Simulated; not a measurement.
# CdTeS: the cost of one run

Method: DFT PBE+D3(BJ), scalar-relativistic, plane waves, PAW.

19 further runs of the same task are left out: 19 set aside as unsound or not needed.

### 1 The structure to begin with

It takes space group P3m1 (No. 156, trigonal). Conventional cell: a = 4.680 Å, b = 4.680 Å, c = 17.530 Å, α = 90.00°, β = 90.00°, γ = 120.00°. Cd (site symmetry 3m) has 1 S at 2.65 Å and 3 Te at 2.75 Å as nearest neighbours. Around Te (site symmetry 3m) lie 3 Cd at 2.75 Å. S (site symmetry 3m) has 1 Cd at 2.65 Å as nearest neighbours.

Structure file:

```cif
data_structure
_symmetry_space_group_name_H-M 'P 1'
_symmetry_Int_Tables_number 1
_cell_length_a 4.6795
_cell_length_b 4.6795
_cell_length_c 17.5299
_cell_angle_alpha 90.000
_cell_angle_beta 90.000
_cell_angle_gamma 120.000
_cell_volume 332.44
loop_
_atom_site_label
_atom_site_type_symbol
_atom_site_fract_x
_atom_site_fract_y
_atom_site_fract_z
_atom_site_occupancy
Cd1 Cd 0.33333 0.66667 0.25841 1
Te1 Te 0.66667 0.33333 0.22818 1
S1 S 0.33333 0.66667 0.40958 1
```

This is the geometry of the first run shown, built on a cell relaxed beforehand with the same method.

### 2 The scan

Atoms count from 1 in the order of the input.

S is moved along a line over the surface and along the normal, above a rigid substrate.

First coordinate, position of S3 along the long diagonal of the hexagonal surface cell, from above Cd1: 9 values from 0.0 to 7.2 Å, periodic. Second coordinate, height of S3 above the plane of Cd1: 8 values from −0.30 to 4.25 Å.

Nothing else is relaxed. Points are written as (first, second).

### 3 Grid point (0.0 Å, 2.65 Å)

The cell repeats along c, and a dipole correction in the vacuum removes the field between the copies.

File input.yaml:

```yaml
crystal:
  lattice:
    - [4.6795476115, 0.0, 0.0]
    - [-2.3397738057, 4.0526071098, 0.0]
    - [0.0, 0.0, 17.5299487558]
  atoms:
    - { symbol: Cd, position: [0.3333333333, 0.6666666667, 0.2584119793] }
    - { symbol: Te, position: [0.6666666667, 0.3333333333, 0.2281809294] }
    - { symbol: S, position: [0.3333333333, 0.6666666667, 0.4095818451], spin: 2.0 }
basis:
  ecutwfc: 420
kpoints:
  mp_grid: { grid: [6, 6, 1] }
hamiltonian:
  xc: pbe
  pseudopotentials: { kind: paw, paw: { folder: soft_1 } }
  dispersion: d3bj
scf:
  occupations: { method: gaussian, width: 0.05 }
output:
  forces: true
  eigenvalues: true
  populations: true
magnetization:
  spin_polarized: true
efield:
  axis: 3
  dipole_correction: true
  ramp_width: 0.04
```

Run with:

```sh
$ dft run input.yaml --threads 1 --pin off --max-ram 3072MiB --backend cpu --events-out ev --progress --plain --runs-dir out
```

Q: Estimate wall time and peak memory on 1 thread of Arm Neoverse V2, shared host.

About 25 s, with a peak of 0.49 GiB.
